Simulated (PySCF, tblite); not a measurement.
**C₇H₁₀BBr: geometry, infrared bands and NMR shifts**

Wanted: the infrared bands and NMR shifts of C₇H₁₀BBr (`C#C[C@@H]1BCCC[C@H]1Br`), by calculation.

Programs: tblite 0.8.0 and PySCF 2.14.0, with density-fitted response routines of our own. Each step states its level of theory. These are calculated values for one molecule in the gas phase, unless marked as measured. Atoms count from 0, in the outputs and in this text.

## 1. The molecule as given

19 atoms, charge 0, multiplicity 1; geometry from: force field or distance geometry start.

Bonds of the start (Å): C0–C1 1.24, C1–C2 1.45, C2–B3 1.59, B3–C4 1.62, C4–C5 1.53, C5–C6 1.51, C6–C7 1.49, C7–Br8 1.95, C7–C2 1.48, C0–H9 1.05, C2–H10 1.12, B3–H11 1.17, C4–H12 1.10, C4–H13 1.12, C5–H14 1.10, C5–H15 1.11, C6–H16 1.12, C6–H17 1.11, C7–H18 1.12.

## 2. Relaxing the molecule with GFN2-xTB

The job: settings as JSON, then the geometry in Å.

```
{"job": {"kind": "relax", "xc": "GFN2-xTB", "basis": "xTB"}, "charge": 0, "multiplicity": 1}
C      3.150400     0.408500     0.155800
C      1.985500     0.683600    -0.160700
C      0.622600     1.005200    -0.521300
B     -0.155700     1.232900     0.851300
C     -0.700500    -0.118600     1.551100
C     -1.574300    -0.747900     0.461000
C     -0.646200    -1.182200    -0.644300
C      0.050800    -0.073700    -1.364000
Br    -1.299800     0.720000    -2.525200
H      4.137600     0.181300     0.445400
H      0.589800     1.960000    -1.099400
H     -0.239500     2.263000     1.397000
H     -1.262100     0.126100     2.462000
H      0.205500    -0.757000     1.721300
H     -2.187900    -1.561700     0.881100
H     -2.226800     0.081300     0.118300
H     -1.322300    -1.674100    -1.395100
H      0.040900    -1.988900    -0.312800
H      0.822200    -0.548400    -2.029000
```

The run is started by

```sh
> OMP_NUM_THREADS=1 python probes_run.py task.json out
```

One launch serves the whole session: the jobs run in the order shown.

Log:

```text
step      E/eV     max force
  0    -688.75823    4.182
  1    -688.60077   12.000
  2    -689.07362    1.120
  3    -689.12168    0.553
  4    -689.18157    0.485
  5    -689.20583    0.439
  6    -689.22511    0.251
  7    -689.23506    0.201
  8    -689.24275    0.241
  9    -689.24861    0.193
 10    -689.25413    0.165
 11    -689.25939    0.168
 12    -689.26446    0.189
 13    -689.26938    0.169
 14    -689.27429    0.151
 15    -689.27896    0.171
 16    -689.28345    0.160
 17    -689.28803    0.142
 18    -689.29318    0.158
 19    -689.29954    0.271
 20    -689.30732    0.285
 21    -689.31561    0.263
 22    -689.32383    0.244
 23    -689.33259    0.256
 24    -689.34227    0.317
 25    -689.35288    0.286
 26    -689.36387    0.304
 27    -689.37398    0.227
 28    -689.38248    0.317
 29    -689.38929    0.293
 30    -689.39421    0.159
 31    -689.39732    0.102
 32    -689.39865    0.132
 33    -689.39996    0.161
 34    -689.40096    0.091
 35    -689.40266    0.058
 36    -689.40330    0.079
 37    -689.40423    0.065
 38    -689.40482    0.051
 39    -689.40550    0.054
 40    -689.40609    0.052
 41    -689.40672    0.057
 42    -689.40737    0.057
 43    -689.40805    0.054
 44    -689.40861    0.049
 45    -689.40900    0.048
 46    -689.40929    0.035
 47    -689.40956    0.038
 48    -689.40985    0.034
 49    -689.41015    0.039
 50    -689.41046    0.039
 51    -689.41083    0.049
 52    -689.41125    0.060
 53    -689.41169    0.061
 54    -689.41211    0.051
 55    -689.41251    0.048
 56    -689.41297    0.056
 57    -689.41344    0.062
 58    -689.41382    0.048
 59    -689.41406    0.032
 60    -689.41424    0.028
 61    -689.41440    0.026
 62    -689.41451    0.031
 63    -689.41458    0.023
 64    -689.41462    0.016
 65    -689.41466    0.013
 66    -689.41469    0.012
 67    -689.41472    0.016
 68    -689.41473    0.010
 69    -689.41474    0.009
```

The steps of the relaxation: (not every step is listed) (the energy doesn't fall at every step)

```csv
step,energy from step 0 (eV),largest force (eV/Å)
0,0.0000,4.1818
1,0.1575,12.0004
2,-0.3154,1.1204
3,-0.3634,0.5529
4,-0.4233,0.4849
5,-0.4476,0.4394
6,-0.4669,0.2511
7,-0.4768,0.2013
8,-0.4845,0.2415
13,-0.5111,0.1694
18,-0.5349,0.1583
23,-0.5744,0.2560
28,-0.6242,0.3174
33,-0.6417,0.1614
38,-0.6466,0.0509
43,-0.6498,0.0543
48,-0.6516,0.0339
53,-0.6535,0.0605
58,-0.6556,0.0483
63,-0.6563,0.0229
64,-0.6564,0.0156
65,-0.6564,0.0135
66,-0.6565,0.0118
67,-0.6565,0.0159
68,-0.6565,0.0103
69,-0.6565,0.0085
```

Distances of close pairs at the start and the end, largest changes first:

```csv
bond,before (Å),after (Å),change (Å)
B3–C4,1.617,1.567,-0.049
C2–C7,1.484,1.532,+0.048
C0–C1,1.238,1.198,-0.040
C6–H16,1.124,1.093,-0.031
C7–H18,1.124,1.094,-0.029
C6–C7,1.494,1.520,+0.026
C7–Br8,1.950,1.976,+0.026
C4–H13,1.121,1.098,-0.023
```

The end geometry stands in the next job.

## 3. Infrared spectrum with GFN2-xTB

The job: settings as JSON, then the geometry in Å.

```
{"job": {"kind": "ir", "xc": "GFN2-xTB", "basis": "xTB"}, "charge": 0, "multiplicity": 1}
C      3.042457     0.156729     0.092630
C      1.962439     0.593700    -0.185155
C      0.629817     1.073422    -0.523229
B     -0.055296     1.274972     0.895885
C     -0.891391     0.089448     1.489561
C     -1.493600    -0.867718     0.453842
C     -0.500500    -1.197647    -0.657394
C     -0.047843     0.035117    -1.422963
Br    -1.592368     0.882395    -2.317516
H      4.002151    -0.200496     0.320159
H      0.754728     2.008407    -1.082048
H      0.171899     2.240275     1.516904
H     -1.673817     0.417815     2.176890
H     -0.180317    -0.472088     2.110590
H     -1.813119    -1.794943     0.934812
H     -2.381906    -0.407319     0.015052
H     -0.950018    -1.913262    -1.350861
H      0.394288    -1.658776    -0.227363
H      0.612591    -0.250780    -2.247257
```

Log:

```text
mode    cm-1     km/mol
  1      60.0      1.39
  2      87.1      0.62
  3     118.9      0.94
  4     155.9      1.04
  5     209.7      2.44
  6     241.0      1.26
  7     316.2      2.33
  8     319.4      2.18
  9     378.5      1.39
 10     432.4      2.74
 11     455.5      3.31
 12     560.9      1.90
 13     616.7     17.52
 14     634.7     30.56
 15     672.1     15.63
 16     699.5     41.92
 17     781.5     13.51
 18     805.3     46.55
 19     861.9      1.44
 20     890.1      3.08
 21     934.6     10.47
 22     971.4     15.90
 23     998.1      6.97
 24    1015.0     42.16
 25    1085.3     10.56
 26    1099.7      2.60
 27    1123.3     58.30
 28    1163.7      2.98
 29    1170.4     35.44
 30    1191.7     48.23
 31    1218.6      6.20
 32    1233.8     46.43
 33    1259.8     35.48
 34    1296.3     11.56
 35    1305.2     13.36
 36    1342.9      1.02
 37    1353.1      0.80
 38    1447.7      9.00
 39    1471.7      6.27
 40    1501.1     11.14
 41    2273.5     15.61
 42    2652.7    117.18
 43    2904.9     14.82
 44    2918.1     28.27
 45    2929.5     19.97
 46    2953.3     14.69
 47    2968.0     51.83
 48    2975.2     35.05
 49    2981.2     33.95
 50    2989.1     51.72
 51    3395.5      5.19
```

Which atoms move in the most intense modes:

```csv
cm⁻¹,km/mol,atoms
805,46.5,"C4 22 %, C2 17 %, H12 13 %, B3 12 %"
1015,42.2,"C2 43 %, H10 15 %, C0 14 %"
1123,58.3,"B3 17 %, H14 16 %, H16 15 %, H18 14 %"
1192,48.2,"H18 21 %, H16 15 %, H12 13 %, B3 12 %"
1234,46.4,"H18 47 %, H15 10 %"
2653,117.2,H11 92 %
2968,51.8,"H14 54 %, H16 25 %, H15 12 %"
2989,51.7,"H15 51 %, H14 23 %, H12 18 %"
```

## 4. Nuclear shieldings: PBE0/pcSseg-1

Settings changed since step 3:

```diff
@@ -1,2 +1,2 @@
-{"job": {"kind": "ir", "xc": "GFN2-xTB", "basis": "xTB"}, "charge": 0, "multiplicity": 1}
+{"job": {"kind": "nmr", "xc": "PBE0", "basis": "pcSseg-1"}, "charge": 0, "multiplicity": 1}
 C      3.042457     0.156729     0.092630
```

Level: GIAO PBE0/pcSseg-1 NMR shielding, non-relativistic, gas phase.

Log:

```text
coarse grid: 73496 points
cycle   1  E = -2870.6622191502  dE = -7.345e-02  |g| = 8.014e-01  |ddm| = 4.178e+00
cycle   2  E = -2870.6678249483  dE = -5.606e-03  |g| = 5.423e-01  |ddm| = 9.745e-01
cycle   3  E = -2870.7165101263  dE = -4.869e-02  |g| = 1.627e-01  |ddm| = 5.881e-01
cycle   4  E = -2870.7222091516  dE = -5.699e-03  |g| = 6.567e-02  |ddm| = 1.853e-01
cycle   5  E = -2870.7231161974  dE = -9.070e-04  |g| = 2.299e-02  |ddm| = 6.622e-02
cycle   6  E = -2870.7232432020  dE = -1.270e-04  |g| = 3.032e-03  |ddm| = 2.152e-02
cycle   7  E = -2870.7232451617  dE = -1.960e-06  |g| = 1.093e-03  |ddm| = 4.260e-03
final grid: 156464 points
cycle   8  E = -2870.7233285597  dE =  1.550e-07  |g| = 1.586e-03  |ddm| = 6.099e-03
cycle   9  E = -2870.7233277851  dE =  7.746e-07  |g| = 2.414e-03  |ddm| = 4.535e-03
cycle  10  E = -2870.7233291881  dE = -1.403e-06  |g| = 1.987e-04  |ddm| = 2.579e-03
cycle  11  E = -2870.7233291975  dE = -9.429e-09  |g| = 5.178e-05  |ddm| = 2.366e-04
cycle  12  E = -2870.7233291981  dE = -5.975e-10  |g| = 1.504e-05  |ddm| = 4.721e-05
converged SCF energy = -2870.7233291981

GIAO shielding tensors (ppm)
atom      isotropic    diamagn.    paramagn.     s11        s22        s33       span
  0 C      104.612     258.728    -154.117     32.944     37.578    243.312    210.369
  1 C      102.581     262.165    -159.584      1.322     12.399    294.022    292.701
  2 C      150.133     248.121     -97.988    121.748    141.022    187.630     65.882
  3 B       19.041     187.398    -168.357    -56.588    -10.119    123.831    180.419
  4 C      160.535     249.375     -88.841    137.667    157.099    186.838     49.172
  5 C      164.734     245.266     -80.532    156.873    164.410    172.918     16.045
  6 C      152.311     245.782     -93.471    146.492    147.674    162.767     16.275
  7 C      119.058     243.228    -124.169     79.217    117.981    159.977     80.760
  8 Br    2157.510    3122.804    -965.294   1512.310   1988.322   2971.899   1459.589
  9 H       30.001      34.377      -4.376     24.723     24.793     40.487     15.764
 10 H       28.153      27.272       0.881     21.161     30.786     32.513     11.352
 11 H       24.145      28.223      -4.078     20.274     25.534     26.626      6.352
 12 H       29.630      28.439       1.192     24.589     27.871     36.432     11.843
 13 H       30.527      29.302       1.224     26.413     28.393     36.774     10.361
 14 H       29.999      29.046       0.953     24.320     28.148     37.528     13.208
 15 H       29.313      29.380      -0.066     23.842     30.899     33.199      9.358
 16 H       29.704      29.539       0.165     25.030     28.118     35.963     10.934
 17 H       29.203      30.380      -1.177     25.024     28.053     34.533      9.509
 18 H       26.881      29.691      -2.810     21.544     26.534     32.564     11.020
```

Run time: 92 s. Hardware: 1 thread of Arm Neoverse N1, shared host; peak memory 0.99 GiB.

The references, computed at this level on geometries of the same kind, shield at (ppm): 1H TMS 31.72, 13C TMS 186.9, 11B BF3·OEt2 100.1, 79Br HBr 2622. Their shielding less the atom's gives the shift. The references are single molecules in the gas phase.

```csv
atoms,environment,σ (ppm),δ (ppm),δ scaled to CDCl3
C1,alkyne carbon,102.6,84.3,80.4
C0,terminal alkyne carbon,104.6,82.3,78.4
C7,sp3 CH bonded to Br,119.1,67.9,49.5
C2,propargylic sp3 CH bonded to B,150.1,36.8,34.0
C6,sp3 CH2 in a ring,152.3,34.6,31.9
C4,sp3 CH2 bonded to B,160.5,26.4,23.8
C5,sp3 CH2 in a ring,164.7,22.2,19.7
H11,"hydrogen on a boron bonded to 2 C, in a 6-membered ring",24.14,7.57,–
H18,hydrogen on an sp3 CH bonded to Br,26.88,4.84,4.66
H10,hydrogen on a propargylic sp3 CH bonded to B,28.15,3.56,3.46
H17,hydrogen on an sp3 CH2 in a ring,29.20,2.51,2.48
H15,hydrogen on an sp3 CH2 in a ring,29.31,2.40,2.37
H12,hydrogen on an sp3 CH2 bonded to B,29.63,2.09,2.07
H16,hydrogen on an sp3 CH2 in a ring,29.70,2.01,2.00
H14,hydrogen on an sp3 CH2 in a ring,30.00,1.72,1.73
H9,hydrogen on a terminal alkyne carbon,30.00,1.72,1.72
H13,hydrogen on an sp3 CH2 bonded to B,30.53,1.19,1.23
B3,"boron bonded to 2 C, H, in a 6-membered ring",19.0,81.0,–
Br8,bromine bonded to C,2158,465,–
```

The scaled column applies a straight-line fit of computed shieldings to shifts measured in CDCl3, with any fitted terms for Cl, Br or S neighbours (root-mean-square error 0.16 ppm for H, 1.9 ppm for C).

Charges from the same density, by scheme (e):

```csv
atoms,Mulliken,IAO,Hirshfeld,ESP fit
C0,-0.42,-0.25,-0.11,-0.45
C1,0.24,-0.01,-0.02,0.02
C2,-0.31,-0.27,-0.09,0.00
B3,0.43,0.21,0.18,0.30
C4,-0.45,-0.41,-0.14,-0.16
C5,-0.20,-0.25,-0.07,0.10
C6,-0.15,-0.26,-0.08,-0.16
C7,-0.22,-0.11,0.01,-0.33
Br8,-0.14,-0.10,-0.04,-0.10
```

Mayer bond orders: C0–C1 2.50, C1–C2 1.03, C2–B3 0.88, B3–C4 1.01, C4–C5 1.04, C5–C6 1.03, C6–C7 1.00, C7–Br8 1.01, C7–C2 0.97.

Ring of atoms C2, B3, C4, C5, C6, C7: NICS(0) 1.3, NICS(1) -1.6, NICS(1)zz 1.3 ppm (means of both faces).

## 5. Summary of results

| quantity | value |
| --- | --- |
| strongest single infrared mode (GFN2-xTB) | 2653 cm⁻¹, 117 km/mol |
| zero-point energy (GFN2-xTB) | 93.5 kcal/mol |
| 13C shifts against TMS (PBE0/pcSseg-1) | 84.3, 82.3, 67.9, 36.8, 34.6, 26.4, 22.2 ppm |
| 1H shifts against TMS (PBE0/pcSseg-1) | 7.57, 4.84, 3.56, 2.51, 2.40, 2.09, 2.01, 1.72, 1.72, 1.19 ppm |
| 11B shifts against BF3·OEt2 (PBE0/pcSseg-1) | 81.0 ppm |
| 79Br shifts against HBr (PBE0/pcSseg-1) | 465 ppm |

The optimisation took 69 steps and gained 0.657 eV; among the close pairs (by a distance rule), B3–C4 changed most, from 1.617 to 1.567 Å. All 51 modes are real, so the xTB geometry is a minimum. The strongest single mode, at 2653 cm⁻¹, moves mainly H11. Unscaled tight-binding wavenumbers are off by several per cent, some by more. Its intensities can rank the bands wrongly. C7 stands next to heavy halogen, whose spin-orbit shielding this run leaves out, so the computed shift lies too far downfield, most of all for carbon beside Br or I. At PBE0/pcSseg-1: Shielding is most anisotropic at Br8 (span 1460 ppm, paramagnetic term -965 ppm). Spin-orbit coupling is left out, which matters for shieldings and couplings at and beside the heavy atoms.
